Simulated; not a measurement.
# MoS: a scan of the volume, part 2 of 4

Aim, for MoS: follow energy and moments against volume.

DFT r2SCAN+U, scalar-relativistic, plane waves, PAW. The steps go on from the part before.

## Step 3: V/V0 = 0.96, start: ferromagnetic

Contents of input.yaml:

```yaml
crystal:
  lattice:
    - [0.0, 2.6969918334, 2.6969918334]
    - [2.6969918334, 0.0, 2.6969918334]
    - [2.6969918334, 2.6969918334, 0.0]
  atoms:
    - { symbol: Mo, position: [0.0, 0.0, 0.0], spin: 2.0 }
    - { symbol: S, position: [0.5, 0.5, 0.5] }
basis:
  ecutwfc: 500
kpoints:
  mp_grid: { grid: [14, 14, 14] }
hamiltonian:
  xc: r2scan
  hubbard: { sites: [{ species: Mo, l: d, u_eff: 4.38 }] }
scf:
  occupations: { method: gaussian, width: 0.1 }
output:
  forces: true
  stress: true
  eigenvalues: true
  populations: true
magnetization:
  spin_polarized: true
```

Command:

```console
> dft run input.yaml --threads 1 --pin off --max-ram 2560MiB --backend cpu --events-out ev --progress --plain --runs-dir out
```

Standard output:

```text
Warning: RAYON_NUM_THREADS=1 ignored (pool sized by the plan → 1); use --threads N
Mo: projections on atomic orbitals take those of the free atom [Ar 3d10] 4s2 4p6 4d5 5s1, of charge +0.00 (hamiltonian.pseudopotentials.projection_atoms); the dataset's partial waves leave at most 6.0e-6 of an orbital's norm unspanned inside its sphere
S: projections on atomic orbitals take those of the free atom [Ne] 3s2 3p4, of charge +0.00 (hamiltonian.pseudopotentials.projection_atoms); the dataset's partial waves leave at most 1.6e-7 of an orbital's norm unspanned inside its sphere
Engine: dft, x86_64-unknown-linux-gnu
Pseudopotentials: kind: paw
Pseudopotential: Mo, paw, valence charge 14, recommended cutoff 500 eV (meta_gga), Mo.paw
Pseudopotential: S, paw, valence charge 6, recommended cutoff 500 eV (meta_gga), S.paw
Functional definition: r2SCAN
  parameter k0 = 0.174
  parameter k1 = 0.065
  parameter a1 = 4.9479
  exchange = r2scan_x(k0 = k0, k1 = k1, a1 = a1)
  correlation = r2scan_c
Crystal: 2 atoms, lattice volume = 39.235 Å³
Basis set: ecut = 500 eV, 965 PW (Γ), exchange–correlation on 120×120×120 points (64 copies of the dense FFT grid, shifted against one another)
Bands: 15, of which v1, the nominal top of the filled ones, is band 10 counted from 1 (9 counted from 0)
Symmetry: 48 space group operations
Space group: Fm-3m (ITA 225), of the structure as read, at distance tolerance 3.4e-5 Å
Magnetic group: BNS 225.116 (UNI 1618), of the structure as read, at distance tolerance 3.4e-5 Å
k-points: 104 of 2744
Non-local potential: Mo, projectors of the file, l = 0: 3, l = 1: 2, l = 2: 2, l = 3: 1
Non-local potential: S, projectors of the file, l = 0: 2, l = 1: 2, l = 2: 2
PAW form: soft (Blöchl's): semilocal exchange-correlation on the pseudo side does not see the compensation charge
PAW frozen core: Mo, regenerated for the run's functional (the file was generated under x = pbe(κ = 0.804, μ = 0.2195149727645171), c = pbe(β = 0.06672455060314922))
PAW frozen core: S, regenerated for the run's functional (the file was generated under x = pbe(κ = 0.804, μ = 0.2195149727645171), c = pbe(β = 0.06672455060314922))
PAW one-centre angular grid: Mo, 590 points (default); XC on 160 Gauss nodes
PAW one-centre angular grid: S, 302 points (default); XC on 160 Gauss nodes
Initial density: superposition of atomic densities (chi_scale 0.1, normalization cell)
Starting moments: Σ|m| = 2 μB on 1 of 2 sites
Initial wavefunctions: pseudopotential atomic-orbital guess
Functional: x = r2scan, c = r2scan; τ floored in thin density (d = 2e-4 eV/Å³)
SCF iter   1: F=—  HF=-5869.073684 eV  |F-HF|=—  |Δ(HF+E_count)|=         —  Δρ=4.99e-2 (↑3.98e-2 ↓4.99e-2)  dr2=2.02e0  dr2_τ=9.57e-2  dr2_m=4.55e-1  M=3.420 μB ∫|m|=3.420 μB  β_m=1.00  ethr=3.10e-3  ⟨swp⟩=5.0  Hψ=17048  notcnv=0
preconditioner: auto → Kerker (q_TF=auto, 2.438 Å⁻¹)  [metal: Δε(μ)=0.043 eV  Ē_g=9.411 eV  σ=0.100 eV  W_gap=0.24  n_scr=14 (ndim 8)  ℏωp=20.5 eV  f_vac=0.000  D(μ)=0.91/eV (n_scr^D=8)]
spin=Collinear: Kerker preconditioning applied to the charge; magnetization (m = ρ↑ − ρ↓) channel mixes plain (no charge-response kernel on spin).
SCF iter   2: F=—  HF=-5870.392928 eV  |F-HF|=—  |Δ(HF+E_count)|=    1.32e0  Δρ=2.62e-2 (↑1.41e-2 ↓2.62e-2)  dr2=8.14e-1  dr2_τ=8.83e-3  dr2_m=5.23e-2  M=3.862 μB ∫|m|=3.877 μB  β_m=1.00  ethr=3.10e-3  ⟨swp⟩=2.6  Hψ=7736  notcnv=0  defer=138  κ⁻¹=1.0e0(r=1)
SCF iter   3: F=—  HF=-5870.584991 eV  |F-HF|=—  |Δ(HF+E_count)|=   1.92e-1  Δρ=9.78e-3 (↑8.93e-3 ↓9.78e-3)  dr2=5.81e-2  dr2_τ=7.89e-3  dr2_m=1.67e-2  M=3.991 μB ∫|m|=4.068 μB  β_m=1.00  ethr=3.10e-3  ⟨swp⟩=2.8  Hψ=5818  notcnv=0  defer=138  κ⁻¹=2.0e-2(r=2)
SCF iter   4: F=—  HF=-5870.769255 eV  |F-HF|=—  |Δ(HF+E_count)|=   1.84e-1  Δρ=5.23e-3 (↑5.23e-3 ↓4.03e-3)  dr2=1.91e-2  dr2_τ=7.20e-4  dr2_m=1.70e-3  M=4.000 μB ∫|m|=4.134 μB  β_m=1.00  ethr=2.90e-4  ⟨swp⟩=2.7  Hψ=5565  notcnv=0  defer=138  κ⁻¹=2.8e-3(r=3)
SCF iter   5: F=—  HF=-5870.869652 eV  |F-HF|=—  |Δ(HF+E_count)|=   1.00e-1  Δρ=1.44e-3 (↑1.44e-3 ↓1.09e-3)  dr2=1.07e-3  dr2_τ=1.34e-4  dr2_m=2.54e-4  M=4.000 μB ∫|m|=4.166 μB  β_m=1.20  ethr=9.54e-5  ⟨swp⟩=2.4  Hψ=6060  notcnv=0  defer=138
Mixer restart at iter 5: flushing history
spin-set hold released at iteration 5 (site moments contracting): the magnetisation degrees of freedom join the quasi-Newton model from the next iteration; the mixer history was flushed
SCF iter   6: F=—  HF=-5870.923219 eV  |F-HF|=—  |Δ(HF+E_count)|=   5.36e-2  Δρ=9.33e-4 (↑9.33e-4 ↓8.82e-4)  dr2=8.45e-4  dr2_τ=2.68e-5  dr2_m=8.11e-5  M=4.000 μB ∫|m|=4.192 μB  β_m=1.20  ethr=5.34e-6  ⟨swp⟩=2.0  Hψ=5056  notcnv=0  defer=138  κ⁻¹=1.0e0(r=1)
SCF iter   7: F=—  HF=-5870.978381 eV  |F-HF|=—  |Δ(HF+E_count)|=   5.52e-2  Δρ=5.67e-4 (↑4.85e-4 ↓5.67e-4)  dr2=5.73e-4  dr2_τ=4.37e-6  dr2_m=1.05e-5  M=4.000 μB ∫|m|=4.244 μB  β_m=1.20  ethr=4.22e-6  ⟨swp⟩=2.2  Hψ=5583  notcnv=0  defer=138  κ⁻¹=4.0e-3(r=2)
SCF iter   8: F=—  HF=-5870.978523 eV  |F-HF|=—  |Δ(HF+E_count)|=   1.41e-4  Δρ=3.67e-4 (↑3.39e-4 ↓3.67e-4)  dr2=2.90e-4  dr2_τ=1.37e-6  dr2_m=6.08e-7  M=4.000 μB ∫|m|=4.243 μB  β_m=1.20  ethr=2.86e-6  ⟨swp⟩=1.0  Hψ=3531  notcnv=0  defer=138  κ⁻¹=1.8e-3(r=3)
SCF iter   9: F=—  HF=-5870.978576 eV  |F-HF|=—  |Δ(HF+E_count)|=   5.33e-5  Δρ=1.62e-4 (↑1.62e-4 ↓1.60e-4)  dr2=4.73e-5  dr2_τ=6.16e-7  dr2_m=7.38e-7  M=4.000 μB ∫|m|=4.244 μB  β_m=1.20  ethr=1.45e-6  ⟨swp⟩=2.6  Hψ=4901  notcnv=0  defer=138  κ⁻¹=3.1e-4(r=4)
SCF iter  10: F=—  HF=-5870.978585 eV  |F-HF|=—  |Δ(HF+E_count)|=   9.17e-6  Δρ=1.05e-4 (↑1.03e-4 ↓1.05e-4)  dr2=1.49e-5  dr2_τ=2.37e-7  dr2_m=1.46e-7  M=4.000 μB ∫|m|=4.246 μB  β_m=1.20  ethr=2.37e-7  ⟨swp⟩=2.2  Hψ=4317  notcnv=0  defer=138  κ⁻¹=7.1e-5(r=5)
SCF iter  11: F=—  HF=-5870.978589 eV  |F-HF|=—  |Δ(HF+E_count)|=   4.39e-6  Δρ=5.39e-5 (↑4.98e-5 ↓5.39e-5)  dr2=3.22e-6  dr2_τ=5.62e-8  dr2_m=1.87e-7  M=4.000 μB ∫|m|=4.246 μB  β_m=1.20  ethr=7.47e-8  ⟨swp⟩=2.0  Hψ=4068  notcnv=0  defer=138  κ⁻¹=3.7e-5(r=6)
SCF iter  12: F=—  HF=-5870.978592 eV  |F-HF|=—  |Δ(HF+E_count)|=   2.42e-6  Δρ=2.10e-5 (↑1.82e-5 ↓2.10e-5)  dr2=3.19e-7  dr2_τ=1.26e-8  dr2_m=1.56e-8  M=4.000 μB ∫|m|=4.246 μB  β_m=1.20  ethr=1.61e-8  ⟨swp⟩=2.5  Hψ=4923  notcnv=0  defer=138  κ⁻¹=5.4e-6(r=7)
SCF iter  13: F=—  HF=-5870.978592 eV  |F-HF|=—  |Δ(HF+E_count)|=   3.89e-7  Δρ=1.37e-5 (↑1.31e-5 ↓1.37e-5)  dr2=1.38e-7  dr2_τ=4.97e-9  dr2_m=3.43e-10  M=4.000 μB ∫|m|=4.246 μB  β_m=1.20  ethr=5.00e-10  ⟨swp⟩=7.4  Hψ=14124  notcnv=0  κ⁻¹=8.8e-7(r=8)
SCF iter  14: F=-5870.978592 eV  HF=-5870.978592 eV  |F-HF|=5.16e-9  |Δ(HF+E_count)|=   2.79e-7  Δρ=3.03e-6 (↑3.03e-6 ↓2.46e-6)  dr2=5.05e-9  dr2_τ=4.83e-10  dr2_m=5.20e-10  M=4.000 μB ∫|m|=4.246 μB  ethr=5.00e-10  ⟨swp⟩=4.9  Hψ=12943  notcnv=0
SCF 1 converged in 14 iterations: F = -5870.978592 eV  dr2 = 5.05e-9
this state was not tested for a lower state beside it, because the mixer in use, unlike msr1, does not test its closes by its own steps (another_mixer; see scf.mixing.algorithm and scf.lower_state_search)
SCF converged after 14 iterations
Magnetization: 4.0000 μB (12.0000 up, 8.0000 down)
Absolute magnetization: 4.2459 μB (∫|ρ↑−ρ↓|, with the PAW one-centre terms)
Spin contamination: 0.1132 ħ² per cell (⟨S²⟩ above its minimum at these occupations)
Per-site moments (μB) at R_I (Å): [(3.1896200866805318, 1.1125091312775), (-0.09715396173350549, 1.1125091312775)]
Free energy (F): -5870.978592 eV
Harris-Foulkes:  -5870.978592 eV  (|F-HF|=5.16e-9)
Internal energy: -5870.976535 eV  (E = F + TS)
E sigma→0 (E₀):  -5870.977563 eV
Entropy (-TS):   -0.002058 eV (-1.029 meV/atom)
Fermi energy:    12.113959 eV
--- Per-component energies (eV) ---
  E_band       = -169.059596
  E_kinetic    = 549.777647
  E_local      = -1264.298410  (includes V_loc(G=0)·N_el)
  E_nonlocal   = 177.087505
  E_hartree    = 429.016958
  E_xc         = -270.073436
  E_vxc        = -350.558345  (∫ρ·V_xc dr)
  E_hubbard    = 1.699562  (on-site DFT+U / exact-exchange correction)
  E_vhub       = -7.205487  (the Hubbard potential's part of the band-sum identity)
  E_paw        = -3829.691384  (= ΣΔE_a)
  E_vpaw       = -153.609626  (= ΣTr[D̂ρ^β])
  E_aug_tail   = 0.000007  (compensation charges beyond the density's cutoff)
  E_vtau       = 21.712316  (kinetic-family band-sum trace: ∫τ·v_τ [+ j·A + Jᵃ·Aᵃ] dr)
  E_ewald      = -1664.164013
  E_core_change = -0.330970  (= ΣΔE_core)
  E_smearing   = -0.002058  (= −TS)
  E_closure    = 0.000000  (closes the sum)
  Σ components = -5870.978592   (vs F -5870.978592, Δ=0.00e0)
--- Forces (eV/Å), atoms counted from 1 ---
  atom   1  Mo    -0.00000000     0.00000000    -0.00000000
  atom   2  S      0.00000000    -0.00000000    -0.00000000
  max |Σ_I F_I| component: 6.84e-30 eV/Å
--- Stress (GPa, compression-positive) ---
        3.746779       0.000000       0.000000
       -0.000000       3.746779       0.000000
        0.000000       0.000000       3.746779
  P = ⅓ Tr σ = 3.7468 GPa (37.468 kbar)
--- Band table (eV; the first three rows and the last of 208) ---
  k-point 0 ↑: bands = ["-51.9096", "-25.4864", "-25.4864", "-25.4864", "-3.0905", "7.2662", "7.2662", "7.2662", "9.0170", "9.0170", "9.5085", "9.5085", "9.5085", "13.7464", "21.0643"]
  k-point 1 ↑: bands = ["-51.9093", "-25.4901", "-25.4869", "-25.4869", "-3.0398", "7.1272", "7.2734", "7.2734", "8.5197", "8.5197", "9.3697", "10.1326", "10.1326", "14.0829", "20.9539"]
  k-point 2 ↑: bands = ["-51.9089", "-25.5002", "-25.4882", "-25.4882", "-2.8936", "6.6938", "7.1994", "7.1994", "8.0967", "8.0967", "9.1718", "11.0199", "11.0199", "14.8679", "20.4352"]
  k-point 103 ↓: bands = ["-48.9890", "-22.1849", "-22.1765", "-22.1635", "-1.8208", "7.0898", "7.4644", "7.5187", "15.0389", "15.6315", "16.0748", "16.2613", "17.4508", "19.6430", "20.9787"]
Occupation matrices written to <dir>
--- Löwdin populations: 2 sites ---
  site symbol       q [e]    m [muB]
     0     Mo     13.3510     4.1444
     1      S      6.5590    -0.1959
  spilling = 0.004501 (of n_electrons = 20.000000)
```

Run time: 58 s. Hardware: 1 thread of Intel Xeon at 2.50GHz (Skylake/Cascade Lake), shared host; peak memory 0.6 GiB.

Read-out: -2935.4888 eV/atom at zero smearing, pressure 3.75 GPa and no gap on the mesh. Site moments in spheres: Mo +3.19, S -0.10 μB; cell moment 4.00 μB. The log warns that the count of filled bands differs between k-points; that the state wasn't tested for a lower one.

## Step 4: V/V0 = 1.04, start: ferromagnetic

input.yaml, as its differences from that of step 3:

```diff
@@ -2,5 +2,5 @@
   lattice:
-    - [0.0, 2.6969918334, 2.6969918334]
-    - [2.6969918334, 0.0, 2.6969918334]
-    - [2.6969918334, 2.6969918334, 0.0]
+    - [0.0, 2.769918559, 2.769918559]
+    - [2.769918559, 0.0, 2.769918559]
+    - [2.769918559, 2.769918559, 0.0]
   atoms:
```

Command:

```console
> dft run input.yaml --threads 1 --pin off --max-ram 2560MiB --backend cpu --events-out ev --progress --plain --runs-dir out
```

Standard output:

```text
Warning: RAYON_NUM_THREADS=1 ignored (pool sized by the plan → 1); use --threads N
Mo: projections on atomic orbitals take those of the free atom [Ar 3d10] 4s2 4p6 4d5 5s1, of charge +0.00 (hamiltonian.pseudopotentials.projection_atoms); the dataset's partial waves leave at most 6.0e-6 of an orbital's norm unspanned inside its sphere
S: projections on atomic orbitals take those of the free atom [Ne] 3s2 3p4, of charge +0.00 (hamiltonian.pseudopotentials.projection_atoms); the dataset's partial waves leave at most 1.6e-7 of an orbital's norm unspanned inside its sphere
Engine: dft, x86_64-unknown-linux-gnu
Pseudopotentials: kind: paw
Pseudopotential: Mo, paw, valence charge 14, recommended cutoff 500 eV (meta_gga), Mo.paw
Pseudopotential: S, paw, valence charge 6, recommended cutoff 500 eV (meta_gga), S.paw
Functional definition: r2SCAN
  parameter k0 = 0.174
  parameter k1 = 0.065
  parameter a1 = 4.9479
  exchange = r2scan_x(k0 = k0, k1 = k1, a1 = a1)
  correlation = r2scan_c
Crystal: 2 atoms, lattice volume = 42.504 Å³
Basis set: ecut = 500 eV, 1067 PW (Γ), exchange–correlation on 120×120×120 points (64 copies of the dense FFT grid, shifted against one another)
Bands: 15, of which v1, the nominal top of the filled ones, is band 10 counted from 1 (9 counted from 0)
Symmetry: 48 space group operations
Space group: Fm-3m (ITA 225), of the structure as read, at distance tolerance 3.5e-5 Å
Magnetic group: BNS 225.116 (UNI 1618), of the structure as read, at distance tolerance 3.5e-5 Å
k-points: 104 of 2744
Non-local potential: Mo, projectors of the file, l = 0: 3, l = 1: 2, l = 2: 2, l = 3: 1
Non-local potential: S, projectors of the file, l = 0: 2, l = 1: 2, l = 2: 2
PAW form: soft (Blöchl's): semilocal exchange-correlation on the pseudo side does not see the compensation charge
PAW frozen core: Mo, regenerated for the run's functional (the file was generated under x = pbe(κ = 0.804, μ = 0.2195149727645171), c = pbe(β = 0.06672455060314922))
PAW frozen core: S, regenerated for the run's functional (the file was generated under x = pbe(κ = 0.804, μ = 0.2195149727645171), c = pbe(β = 0.06672455060314922))
PAW one-centre angular grid: Mo, 590 points (default); XC on 160 Gauss nodes
PAW one-centre angular grid: S, 302 points (default); XC on 160 Gauss nodes
Initial density: superposition of atomic densities (chi_scale 0.1, normalization cell)
Starting moments: Σ|m| = 2 μB on 1 of 2 sites
Initial wavefunctions: pseudopotential atomic-orbital guess
Functional: x = r2scan, c = r2scan; τ floored in thin density (d = 2e-4 eV/Å³)
SCF iter   1: F=—  HF=-5868.901032 eV  |F-HF|=—  |Δ(HF+E_count)|=         —  Δρ=5.19e-2 (↑3.81e-2 ↓5.19e-2)  dr2=2.15e0  dr2_τ=1.10e-1  dr2_m=5.36e-1  M=3.640 μB ∫|m|=3.640 μB  β_m=1.00  ethr=3.10e-3  ⟨swp⟩=5.0  Hψ=16815  notcnv=0
preconditioner: auto → Kerker (q_TF=auto, 2.406 Å⁻¹)  [metal: Δε(μ)=0.021 eV  Ē_g=9.010 eV  σ=0.100 eV  W_gap=0.12  n_scr=14 (ndim 8)  ℏωp=19.7 eV  f_vac=0.000  D(μ)=1.30/eV (n_scr^D=14)]
spin=Collinear: Kerker preconditioning applied to the charge; magnetization (m = ρ↑ − ρ↓) channel mixes plain (no charge-response kernel on spin).
SCF iter   2: F=—  HF=-5870.403877 eV  |F-HF|=—  |Δ(HF+E_count)|=    1.50e0  Δρ=2.45e-2 (↑1.25e-2 ↓2.45e-2)  dr2=8.51e-1  dr2_τ=7.91e-3  dr2_m=4.37e-2  M=3.999 μB ∫|m|=4.045 μB  β_m=1.00  ethr=3.10e-3  ⟨swp⟩=2.7  Hψ=7779  notcnv=0  defer=131  κ⁻¹=1.0e0(r=1)
SCF iter   3: F=—  HF=-5870.602357 eV  |F-HF|=—  |Δ(HF+E_count)|=   1.98e-1  Δρ=8.64e-3 (↑7.32e-3 ↓8.64e-3)  dr2=5.78e-2  dr2_τ=6.65e-3  dr2_m=1.03e-2  M=4.000 μB ∫|m|=4.177 μB  β_m=1.00  ethr=3.10e-3  ⟨swp⟩=2.8  Hψ=5842  notcnv=0  defer=131  κ⁻¹=2.2e-2(r=2)
SCF iter   4: F=—  HF=-5870.782565 eV  |F-HF|=—  |Δ(HF+E_count)|=   1.80e-1  Δρ=5.34e-3 (↑5.34e-3 ↓3.93e-3)  dr2=1.95e-2  dr2_τ=8.82e-4  dr2_m=1.79e-3  M=4.000 μB ∫|m|=4.248 μB  β_m=1.00  ethr=2.89e-4  ⟨swp⟩=2.6  Hψ=5459  notcnv=0  defer=131  κ⁻¹=3.0e-3(r=3)
SCF iter   5: F=—  HF=-5870.878347 eV  |F-HF|=—  |Δ(HF+E_count)|=   9.58e-2  Δρ=1.25e-3 (↑1.25e-3 ↓1.12e-3)  dr2=1.16e-3  dr2_τ=1.68e-4  dr2_m=2.24e-4  M=4.000 μB ∫|m|=4.280 μB  β_m=1.20  ethr=9.75e-5  ⟨swp⟩=2.5  Hψ=6219  notcnv=0  defer=131
Mixer restart at iter 5: flushing history
spin-set hold released at iteration 5 (site moments contracting): the magnetisation degrees of freedom join the quasi-Newton model from the next iteration; the mixer history was flushed
SCF iter   6: F=—  HF=-5870.929107 eV  |F-HF|=—  |Δ(HF+E_count)|=   5.08e-2  Δρ=8.72e-4 (↑7.77e-4 ↓8.72e-4)  dr2=6.75e-4  dr2_τ=2.67e-5  dr2_m=9.05e-5  M=4.000 μB ∫|m|=4.308 μB  β_m=1.20  ethr=5.82e-6  ⟨swp⟩=2.0  Hψ=5057  notcnv=0  defer=131  κ⁻¹=1.0e0(r=1)
SCF iter   7: F=—  HF=-5870.980902 eV  |F-HF|=—  |Δ(HF+E_count)|=   5.18e-2  Δρ=6.08e-4 (↑4.55e-4 ↓6.08e-4)  dr2=6.62e-4  dr2_τ=4.84e-6  dr2_m=1.01e-5  M=4.000 μB ∫|m|=4.366 μB  β_m=1.20  ethr=3.38e-6  ⟨swp⟩=2.3  Hψ=5534  notcnv=0  defer=131  κ⁻¹=5.8e-3(r=2)
SCF iter   8: F=—  HF=-5870.981119 eV  |F-HF|=—  |Δ(HF+E_count)|=   2.17e-4  Δρ=3.71e-4 (↑3.34e-4 ↓3.71e-4)  dr2=3.21e-4  dr2_τ=1.57e-6  dr2_m=5.31e-7  M=4.000 μB ∫|m|=4.365 μB  β_m=1.20  ethr=3.31e-6  ⟨swp⟩=1.0  Hψ=3580  notcnv=0  defer=131  κ⁻¹=2.7e-3(r=3)
SCF iter   9: F=—  HF=-5870.981191 eV  |F-HF|=—  |Δ(HF+E_count)|=   7.17e-5  Δρ=1.47e-4 (↑1.47e-4 ↓1.44e-4)  dr2=4.21e-5  dr2_τ=5.59e-7  dr2_m=5.48e-7  M=4.000 μB ∫|m|=4.367 μB  β_m=1.20  ethr=1.60e-6  ⟨swp⟩=2.2  Hψ=4726  notcnv=0  defer=131  κ⁻¹=3.0e-4(r=4)
SCF iter  10: F=—  HF=-5870.981199 eV  |F-HF|=—  |Δ(HF+E_count)|=   7.87e-6  Δρ=1.06e-4 (↑9.94e-5 ↓1.06e-4)  dr2=1.65e-5  dr2_τ=2.72e-7  dr2_m=9.59e-8  M=4.000 μB ∫|m|=4.368 μB  β_m=1.20  ethr=2.11e-7  ⟨swp⟩=2.3  Hψ=4230  notcnv=0  defer=131  κ⁻¹=6.3e-5(r=5)
SCF iter  11: F=—  HF=-5870.981203 eV  |F-HF|=—  |Δ(HF+E_count)|=   4.55e-6  Δρ=4.44e-5 (↑4.44e-5 ↓4.37e-5)  dr2=2.53e-6  dr2_τ=5.04e-8  dr2_m=2.21e-7  M=4.000 μB ∫|m|=4.369 μB  β_m=1.20  ethr=8.24e-8  ⟨swp⟩=2.2  Hψ=4473  notcnv=0  defer=131  κ⁻¹=2.6e-5(r=6)
SCF iter  12: F=—  HF=-5870.981205 eV  |F-HF|=—  |Δ(HF+E_count)|=   1.59e-6  Δρ=2.10e-5 (↑1.86e-5 ↓2.10e-5)  dr2=3.86e-7  dr2_τ=1.33e-8  dr2_m=1.65e-8  M=4.000 μB ∫|m|=4.369 μB  β_m=1.20  ethr=1.26e-8  ⟨swp⟩=2.0  Hψ=4385  notcnv=0  defer=131  κ⁻¹=6.7e-6(r=7)
SCF iter  13: F=—  HF=-5870.981205 eV  |F-HF|=—  |Δ(HF+E_count)|=   5.30e-7  Δρ=1.36e-5 (↑1.36e-5 ↓1.34e-5)  dr2=1.65e-7  dr2_τ=5.39e-9  dr2_m=3.84e-10  M=4.000 μB ∫|m|=4.368 μB  β_m=1.20  ethr=5.00e-10  ⟨swp⟩=7.3  Hψ=13478  notcnv=0  κ⁻¹=1.1e-6(r=8)
SCF iter  14: F=-5870.981206 eV  HF=-5870.981206 eV  |F-HF|=6.04e-9  |Δ(HF+E_count)|=   3.35e-7  Δρ=3.17e-6 (↑3.17e-6 ↓2.99e-6)  dr2=8.68e-9  dr2_τ=4.99e-10  dr2_m=5.40e-10  M=4.000 μB ∫|m|=4.368 μB  ethr=5.00e-10  ⟨swp⟩=5.0  Hψ=12899  notcnv=0
SCF 1 converged in 14 iterations: F = -5870.981206 eV  dr2 = 8.68e-9
this state was not tested for a lower state beside it, because the mixer in use, unlike msr1, does not test its closes by its own steps (another_mixer; see scf.mixing.algorithm and scf.lower_state_search)
SCF converged after 14 iterations
Magnetization: 4.0000 μB (12.0000 up, 8.0000 down)
Absolute magnetization: 4.3682 μB (∫|ρ↑−ρ↓|, with the PAW one-centre terms)
Spin contamination: 0.1423 ħ² per cell (⟨S²⟩ above its minimum at these occupations)
Per-site moments (μB) at R_I (Å): [(3.309995017608172, 1.1425914055875002), (-0.1640490010741958, 1.1425914055875002)]
Free energy (F): -5870.981206 eV
Harris-Foulkes:  -5870.981206 eV  (|F-HF|=6.04e-9)
Internal energy: -5870.978502 eV  (E = F + TS)
E sigma→0 (E₀):  -5870.979854 eV
Entropy (-TS):   -0.002704 eV (-1.352 meV/atom)
Fermi energy:    10.612342 eV
--- Per-component energies (eV) ---
  E_band       = -191.991744
  E_kinetic    = 546.734848
  E_local      = -1326.722948  (includes V_loc(G=0)·N_el)
  E_nonlocal   = 177.035297
  E_hartree    = 449.458035
  E_xc         = -268.817084
  E_vxc        = -348.892745  (∫ρ·V_xc dr)
  E_hubbard    = 1.581421  (on-site DFT+U / exact-exchange correction)
  E_vhub       = -7.361603  (the Hubbard potential's part of the band-sum identity)
  E_paw        = -3829.567392  (= ΣΔE_a)
  E_vpaw       = -153.468232  (= ΣTr[D̂ρ^β])
  E_aug_tail   = 0.000007  (compensation charges beyond the density's cutoff)
  E_vtau       = 21.766853  (kinetic-family band-sum trace: ∫τ·v_τ [+ j·A + Jᵃ·Aᵃ] dr)
  E_ewald      = -1620.349717
  E_core_change = -0.330970  (= ΣΔE_core)
  E_smearing   = -0.002704  (= −TS)
  E_closure    = 0.000000  (closes the sum)
  Σ components = -5870.981206   (vs F -5870.981206, Δ=0.00e0)
--- Forces (eV/Å), atoms counted from 1 ---
  atom   1  Mo    -0.00000000     0.00000000     0.00000000
  atom   2  S      0.00000000    -0.00000000    -0.00000000
  max |Σ_I F_I| component: 6.64e-30 eV/Å
--- Stress (GPa, compression-positive) ---
       -2.973875       0.000000       0.000000
        0.000000      -2.973875       0.000000
        0.000000       0.000000      -2.973875
  P = ⅓ Tr σ = -2.9739 GPa (-29.739 kbar)
--- Band table (eV; the first three rows and the last of 208) ---
  k-point 0 ↑: bands = ["-53.2094", "-26.7800", "-26.7800", "-26.7800", "-3.8552", "6.1758", "6.1758", "6.1758", "7.8602", "7.8602", "8.3940", "8.3940", "8.3940", "11.9847", "19.8162"]
  k-point 1 ↑: bands = ["-53.2093", "-26.7825", "-26.7803", "-26.7803", "-3.8118", "6.0617", "6.1844", "6.1844", "7.4305", "7.4305", "8.2288", "8.9315", "8.9315", "12.3214", "19.6265"]
  k-point 2 ↑: bands = ["-53.2091", "-26.7894", "-26.7812", "-26.7812", "-3.6869", "5.6921", "6.1416", "6.1416", "7.0170", "7.0170", "7.9815", "9.7263", "9.7263", "13.0927", "18.9833"]
  k-point 103 ↓: bands = ["-50.2549", "-23.4204", "-23.4145", "-23.4054", "-2.8768", "6.1133", "6.4594", "6.5493", "13.9926", "14.4389", "14.9227", "15.0083", "16.1516", "17.9084", "19.3867"]
Occupation matrices written to <dir>
--- Löwdin populations: 2 sites ---
  site symbol       q [e]    m [muB]
     0     Mo     13.3151     4.2211
     1      S      6.5996    -0.2663
  spilling = 0.004264 (of n_electrons = 20.000000)
```

Wall time 53 s (1 thread of Intel Xeon at 2.50GHz (Skylake/Cascade Lake), shared host); peak memory 0.61 GiB.

This run gives -2935.4899 eV/atom at zero smearing, pressure -2.97 GPa and no gap on the mesh. Site moments in spheres: Mo +3.31, S -0.16 μB; cell moment 4.00 μB. The log warns that the count of filled bands differs between k-points; that the state wasn't tested for a lower one.

[end of part 2 of 4]
